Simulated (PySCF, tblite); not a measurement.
**C8H9ClGe: geometry, infrared bands and NMR shifts**

Wanted: the infrared bands and NMR shifts of C8H9ClGe (`C#C/C=C\C(Cl)=[CH]/[GeH2][CH]=C`), by calculation.

Computed with tblite 0.8.0 and PySCF 2.14.0, with density-fitted response routines of our own, on a single molecule in the gas phase. Atoms are numbered from 0 throughout.

## Step 1: The molecule as given

19 atoms, charge 0, multiplicity 1; geometry from: force field or distance geometry start.

Bonds of the start (Å): C0–C1 1.19, C1–C2 1.46, C2–C3 1.32, C3–C4 1.49, C4–Cl5 1.77, C4–C6 1.33, C6–Ge7 1.94, Ge7–C8 1.92, C8–C9 1.34, C0–H10 1.07, C2–H11 1.08, C3–H12 1.09, C6–H13 1.09, Ge7–H14 1.55, Ge7–H15 1.54, C8–H16 1.09, C9–H17 1.09, C9–H18 1.09.

## Step 2: Geometry optimisation with GFN2-xTB

What the job is given:

```
{"job": {"kind": "relax", "xc": "GFN2-xTB", "basis": "xTB"}, "charge": 0, "multiplicity": 1}
C     -1.654100     1.843400    -2.853600
C     -0.725600     1.877700    -2.110300
C      0.410600     1.910400    -1.193900
C      1.046300     0.829800    -0.778700
C      0.761700    -0.559500    -1.223500
Cl     0.512000    -0.884100    -2.946600
C      0.781900    -1.598000    -0.397000
Ge     1.039100    -1.439500     1.518200
C     -0.289100    -0.256400     2.236300
C     -1.596700    -0.499800     2.070600
H     -2.492200     1.819900    -3.514800
H      0.683900     2.874500    -0.794300
H      1.807300     0.961500    -0.006200
H      0.612600    -2.597600    -0.783600
H      0.881600    -2.833200     2.168900
H      2.443400    -0.879900     1.822200
H      0.026800     0.635000     2.778800
H     -1.926800    -1.382100     1.521700
H     -2.332500     0.186800     2.478200
```

Started as:

```
> OMP_NUM_THREADS=1 python probes_run.py task.json out
```

The driver reads the jobs from task.json and runs them one after another.

The program printed:

```text
step      E/eV     max force
  0    -762.20875    2.791
  1    -762.17620    5.411
  2    -762.32877    0.942
  3    -762.35311    0.619
  4    -762.37567    0.338
  5    -762.39389    0.284
  6    -762.39756    0.225
  7    -762.40298    0.210
  8    -762.40734    0.144
  9    -762.41084    0.150
 10    -762.41330    0.099
 11    -762.41462    0.072
 12    -762.41555    0.074
 13    -762.41642    0.084
 14    -762.41718    0.069
 15    -762.41767    0.053
 16    -762.41798    0.042
 17    -762.41832    0.053
 18    -762.41879    0.050
 19    -762.41938    0.063
 20    -762.42000    0.055
 21    -762.42065    0.064
 22    -762.42138    0.065
 23    -762.42221    0.074
 24    -762.42294    0.072
 25    -762.42339    0.050
 26    -762.42368    0.050
 27    -762.42396    0.036
 28    -762.42432    0.045
 29    -762.42472    0.050
 30    -762.42508    0.063
 31    -762.42538    0.050
 32    -762.42564    0.036
 33    -762.42590    0.037
 34    -762.42618    0.044
 35    -762.42650    0.055
 36    -762.42688    0.045
 37    -762.42725    0.048
 38    -762.42761    0.060
 39    -762.42799    0.063
 40    -762.42852    0.071
 41    -762.42929    0.089
 42    -762.43024    0.076
 43    -762.43113    0.055
 44    -762.43186    0.059
 45    -762.43266    0.070
 46    -762.43370    0.097
 47    -762.43481    0.082
 48    -762.43575    0.071
 49    -762.43650    0.057
 50    -762.43728    0.082
 51    -762.43817    0.095
 52    -762.43892    0.087
 53    -762.43952    0.102
 54    -762.44010    0.063
 55    -762.44107    0.071
 56    -762.44184    0.085
 57    -762.44295    0.085
 58    -762.44388    0.079
 59    -762.44508    0.091
 60    -762.44655    0.093
 61    -762.44807    0.072
 62    -762.44926    0.080
 63    -762.45024    0.082
 64    -762.45129    0.076
 65    -762.45240    0.104
 66    -762.45304    0.123
 67    -762.45422    0.058
 68    -762.45518    0.060
 69    -762.45657    0.087
 70    -762.45863    0.161
 71    -762.46075    0.191
 72    -762.46260    0.080
 73    -762.46345    0.086
 74    -762.46413    0.102
 75    -762.46496    0.083
 76    -762.46660    0.096
 77    -762.46750    0.081
 78    -762.46845    0.081
 79    -762.46937    0.087
 80    -762.47028    0.083
 81    -762.47113    0.091
 82    -762.47188    0.078
 83    -762.47303    0.094
 84    -762.47498    0.116
 85    -762.47670    0.133
 86    -762.47859    0.119
 87    -762.48089    0.121
 88    -762.48162    0.256
 89    -762.48649    0.129
 90    -762.48940    0.105
 91    -762.49103    0.292
 92    -762.49447    0.101
 93    -762.49605    0.100
 94    -762.49824    0.309
 95    -762.50179    0.099
 96    -762.50326    0.079
 97    -762.50621    0.086
 98    -762.50735    0.093
 99    -762.50922    0.101
100    -762.51095    0.103
101    -762.51267    0.105
102    -762.51400    0.084
103    -762.51500    0.086
104    -762.51587    0.065
105    -762.51660    0.056
106    -762.51728    0.064
107    -762.51777    0.062
108    -762.51808    0.114
109    -762.51898    0.086
110    -762.52001    0.066
111    -762.52071    0.065
112    -762.52105    0.047
113    -762.52127    0.034
114    -762.52154    0.035
115    -762.52181    0.030
116    -762.52199    0.024
117    -762.52211    0.028
118    -762.52222    0.031
119    -762.52230    0.026
120    -762.52237    0.023
121    -762.52242    0.018
122    -762.52247    0.014
123    -762.52252    0.012
124    -762.52257    0.013
125    -762.52261    0.015
126    -762.52266    0.012
127    -762.52269    0.011
128    -762.52271    0.011
129    -762.52274    0.009
```

The steps of the relaxation: (not every step is listed) (the energy doesn't fall at every step)

```
step  energy from step 0 (eV)  largest force (eV/Å)
   0                   0.0000                2.7912
   1                   0.0326                5.4113
   2                  -0.1200                0.9416
   3                  -0.1444                0.6195
   4                  -0.1669                0.3380
   5                  -0.1851                0.2836
   6                  -0.1888                0.2249
   7                  -0.1942                0.2105
   8                  -0.1986                0.1440
  19                  -0.2106                0.0634
  30                  -0.2163                0.0629
  41                  -0.2205                0.0891
  52                  -0.2302                0.0873
  63                  -0.2415                0.0817
  74                  -0.2554                0.1025
  85                  -0.2680                0.1326
  96                  -0.2945                0.0795
 107                  -0.3090                0.0616
 118                  -0.3135                0.0307
 124                  -0.3138                0.0128
 125                  -0.3139                0.0151
 126                  -0.3139                0.0119
 127                  -0.3139                0.0108
 128                  -0.3140                0.0114
 129                  -0.3140                0.0091
```

Close pairs (by a distance rule), those that changed most:

```
   bond  before (Å)  after (Å)  change (Å)
  C1–C2       1.460      1.404      -0.056
  C3–C4       1.486      1.439      -0.047
Ge7–H14       1.546      1.503      -0.043
 Ge7–C8       1.918      1.956      +0.037
Ge7–H15       1.542      1.508      -0.034
 C4–Cl5       1.771      1.743      -0.029
  C2–C3       1.321      1.343      +0.022
 C0–H10       1.068      1.049      -0.019
```

The final coordinates are the input of the step that follows.

## Step 3: Vibrational analysis with GFN2-xTB

What the job is given:

```
{"job": {"kind": "ir", "xc": "GFN2-xTB", "basis": "xTB"}, "charge": 0, "multiplicity": 1}
C     -1.128716     2.101074    -3.703665
C     -0.625335     1.925679    -2.625082
C     -0.047631     1.869045    -1.346782
C      0.366345     0.778303    -0.682079
C      0.328187    -0.601356    -1.090557
Cl    -0.216708    -0.946916    -2.709205
C      0.689472    -1.617657    -0.298925
Ge     1.289642    -1.449013     1.544639
C     -0.088360    -0.726550     2.729426
C     -1.277067    -0.305451     2.331175
H     -1.564251     2.186543    -4.654308
H      0.055691     2.836505    -0.868046
H      0.782322     0.915502     0.309878
H      0.619338    -2.619418    -0.697777
H      1.703089    -2.813696     2.021233
H      2.523622    -0.587791     1.642835
H      0.162000    -0.684936     3.782269
H     -1.565928    -0.334326     1.291224
H     -2.015513     0.083709     3.016286
```

The program printed:

```text
mode    cm-1     km/mol
  1      21.5      0.06
  2      50.1      0.19
  3      68.2      0.12
  4      84.4      0.12
  5     109.9      0.12
  6     141.6      0.45
  7     174.4      1.73
  8     209.3      0.39
  9     228.0      0.09
 10     256.9      4.17
 11     321.7     20.49
 12     349.3      6.99
 13     359.4      3.36
 14     373.4     10.15
 15     496.9     67.35
 16     546.9      0.73
 17     553.9      7.44
 18     610.2      3.26
 19     624.1     53.91
 20     647.1     16.36
 21     669.4     90.49
 22     678.9    102.72
 23     698.3    185.82
 24     745.6      8.32
 25     767.4     51.70
 26     813.3      5.55
 27     853.8    230.54
 28     896.6      3.33
 29     917.9     12.08
 30     954.3     17.71
 31     992.7      9.29
 32    1023.0     15.26
 33    1072.0     14.82
 34    1212.2      8.78
 35    1246.1     21.90
 36    1259.1     15.80
 37    1347.9     10.91
 38    1405.2      0.90
 39    1574.9     95.30
 40    1621.9      5.21
 41    1656.5      3.53
 42    1933.8    343.23
 43    1997.1    434.33
 44    2232.0      8.22
 45    3021.7     38.87
 46    3022.6     12.27
 47    3034.4     35.63
 48    3058.7     18.43
 49    3065.4     25.76
 50    3086.2     55.41
 51    3394.5      7.82
```

Which atoms move in the most intense modes:

```
cm⁻¹  km/mol                                  atoms
 497    67.3  H15 23 %, H14 21 %, C8 14 %, H18 12 %
 669    90.5            H15 34 %, C4 15 %, H10 10 %
 679   102.7                      H15 36 %, C6 24 %
 698   185.8                      H14 51 %, C6 27 %
 854   230.5                     H15 49 %, H14 48 %
1575    95.3                       C4 54 %, C6 42 %
1934   343.2                     H15 80 %, H14 19 %
1997   434.3                     H14 80 %, H15 19 %
```

## Step 4: Nuclear shieldings: PBE0/pcSseg-1

The job, as its differences from that of step 3:

```diff
@@ -1,2 +1,2 @@
-{"job": {"kind": "ir", "xc": "GFN2-xTB", "basis": "xTB"}, "charge": 0, "multiplicity": 1}
+{"job": {"kind": "nmr", "xc": "PBE0", "basis": "pcSseg-1"}, "charge": 0, "multiplicity": 1}
 C     -1.128716     2.101074    -3.703665
```

Level: GIAO PBE0/pcSseg-1 NMR shielding, non-relativistic, gas phase.

The program printed:

```text
coarse grid: 77424 points
cycle   1  E = -2846.1564284701  dE =  7.180e-01  |g| = 9.584e-01  |ddm| = 4.493e+00
cycle   2  E = -2846.1269451395  dE =  2.948e-02  |g| = 9.897e-01  |ddm| = 1.377e+00
cycle   3  E = -2846.2472468477  dE = -1.203e-01  |g| = 1.628e-01  |ddm| = 8.306e-01
cycle   4  E = -2846.2512193259  dE = -3.972e-03  |g| = 1.040e-01  |ddm| = 2.382e-01
cycle   5  E = -2846.2538137152  dE = -2.594e-03  |g| = 2.099e-02  |ddm| = 9.869e-02
cycle   6  E = -2846.2539055483  dE = -9.183e-05  |g| = 8.093e-03  |ddm| = 2.156e-02
cycle   7  E = -2846.2539208100  dE = -1.526e-05  |g| = 1.830e-03  |ddm| = 7.450e-03
cycle   8  E = -2846.2539216360  dE = -8.260e-07  |g| = 4.089e-04  |ddm| = 2.200e-03
final grid: 162800 points
cycle   9  E = -2846.2539182765  dE = -4.282e-08  |g| = 6.244e-04  |ddm| = 3.652e-03
cycle  10  E = -2846.2539180148  dE =  2.617e-07  |g| = 1.142e-03  |ddm| = 1.853e-03
cycle  11  E = -2846.2539183845  dE = -3.697e-07  |g| = 1.111e-04  |ddm| = 1.216e-03
cycle  12  E = -2846.2539183875  dE = -2.996e-09  |g| = 2.139e-05  |ddm| = 1.255e-04
cycle  13  E = -2846.2539183876  dE = -9.550e-11  |g| = 1.128e-05  |ddm| = 2.902e-05
converged SCF energy = -2846.2539183876

GIAO shielding tensors (ppm)
atom      isotropic    diamagn.    paramagn.     s11        s22        s33       span
  0 C       79.058     260.087    -181.029     32.341     41.026    163.806    131.465
  1 C      101.699     251.905    -150.207      3.024      4.155    297.918    294.894
  2 C       67.082     249.295    -182.213    -27.790     69.606    159.431    187.222
  3 C       41.388     258.012    -216.624    -75.166     54.971    144.358    219.524
  4 C       29.424     252.320    -222.896    -78.279     63.760    102.791    181.070
  5 Cl     657.909    1147.059    -489.150    425.978    609.718    938.032    512.054
  6 C       54.078     257.714    -203.636    -37.389     54.824    144.798    182.187
  7 Ge    1511.239    2754.015   -1242.776   1414.610   1507.223   1611.883    197.273
  8 C       48.568     259.784    -211.216    -64.772     41.338    169.137    233.909
  9 C       43.449     256.860    -213.411    -82.962     45.720    167.589    250.550
 10 H       27.988      34.422      -6.434     24.638     25.318     34.008      9.369
 11 H       25.785      28.439      -2.654     21.749     26.835     28.771      7.022
 12 H       25.059      34.984      -9.925     21.020     22.229     31.926     10.906
 13 H       25.494      31.744      -6.251     21.675     24.444     30.362      8.686
 14 H       27.433      28.169      -0.736     20.652     22.326     39.320     18.668
 15 H       27.072      28.766      -1.694     20.832     22.320     38.064     17.232
 16 H       25.366      29.071      -3.706     23.670     24.664     27.763      4.093
 17 H       25.698      34.227      -8.529     22.258     25.004     29.832      7.574
 18 H       25.143      28.530      -3.388     22.404     24.530     28.494      6.090
```

Wall time 82 s (1 thread of Arm Neoverse V2, shared host); peak memory 1.1 GiB.

Shifts follow as δ = σ(reference) − σ, with reference shieldings (ppm) from runs at the same level and on the same kind of geometry: 1H TMS 31.72, 13C TMS 186.9, 73Ge GeMe4 1331, 35Cl HCl 950. The references are single molecules in the gas phase. Atoms listed in one row are averaged.

```
   atoms                            environment  σ (ppm)  δ (ppm)
      C4        fully substituted alkene carbon     29.4    157.5
      C3                              alkene CH     41.4    145.5
      C9                   terminal =CH2 carbon     43.4    143.5
      C8                              alkene CH     48.6    138.4
      C6                              alkene CH     54.1    132.8
      C2                              alkene CH     67.1    119.8
      C0                 terminal alkyne carbon     79.1    107.9
      C1                          alkyne carbon    101.7     85.2
     H12               hydrogen on an alkene CH    25.06     6.66
     H18     hydrogen on a terminal =CH2 carbon    25.14     6.57
     H16               hydrogen on an alkene CH    25.37     6.35
     H13               hydrogen on an alkene CH    25.49     6.22
     H17     hydrogen on a terminal =CH2 carbon    25.70     6.02
     H11               hydrogen on an alkene CH    25.79     5.93
H14, H15  hydrogen on a germanium bonded to 2 C    27.25     4.46
     H10   hydrogen on a terminal alkyne carbon    27.99     3.73
     Cl5                   chlorine bonded to C      658      292
     Ge7           germanium bonded to 2 C, 2 H     1511     -180
```

Charges from the same density, by scheme (e):

```
atoms  Mulliken    IAO  Hirshfeld  ESP fit
   C0     -0.29  -0.21      -0.10    -0.52
   C1      0.28  -0.02      -0.05     0.25
   C2     -0.15  -0.15      -0.03    -0.41
   C3     -0.05  -0.14      -0.04     0.19
   C4     -0.18   0.01       0.02    -0.14
  Cl5     -0.07  -0.03      -0.01    -0.03
   C6     -0.31  -0.41      -0.14    -0.22
  Ge7      0.57   0.63       0.33     0.36
   C8     -0.50  -0.39      -0.13    -0.20
   C9     -0.13  -0.28      -0.09    -0.42
```

Mayer bond orders: C0–C1 2.40, C1–C2 1.08, C2–C3 1.80, C3–C4 1.07, C4–Cl5 1.14, C4–C6 1.68, C6–Ge7 0.86, Ge7–C8 0.88, C8–C9 1.95.

## Step 5: What came out

```
                                                              quantity                                                      value
                             strongest single infrared mode (GFN2-xTB)                                      1997 cm⁻¹, 434 km/mol
                                          zero-point energy (GFN2-xTB)                                              80.7 kcal/mol
                                13C shifts against TMS (PBE0/pcSseg-1)  157.5, 145.5, 143.5, 138.4, 132.8, 119.8, 107.9, 85.2 ppm
1H shifts against TMS (PBE0/pcSseg-1, means over atoms taken as alike)         6.66, 6.57, 6.35, 6.22, 6.02, 5.93, 4.46, 3.73 ppm
                               35Cl shifts against HCl (PBE0/pcSseg-1)                                                    292 ppm
                             73Ge shifts against GeMe4 (PBE0/pcSseg-1)                                                   -180 ppm
```

In words: The optimisation took 129 steps and gained 0.314 eV; among the close pairs (by a distance rule), C1–C2 changed most, from 1.460 to 1.404 Å. No mode is imaginary among the 51: a minimum at this level. The strongest single mode, at 1997 cm⁻¹, moves mainly H14. GFN2-xTB is a fitted tight-binding method: band positions and strengths are rough. Its intensities can rank the bands wrongly. At PBE0/pcSseg-1: The largest span, 512 ppm, is at Cl5, where the paramagnetic term is -489 ppm. Spin-orbit coupling is left out, which matters for shieldings and couplings at and beside the heavy atoms.
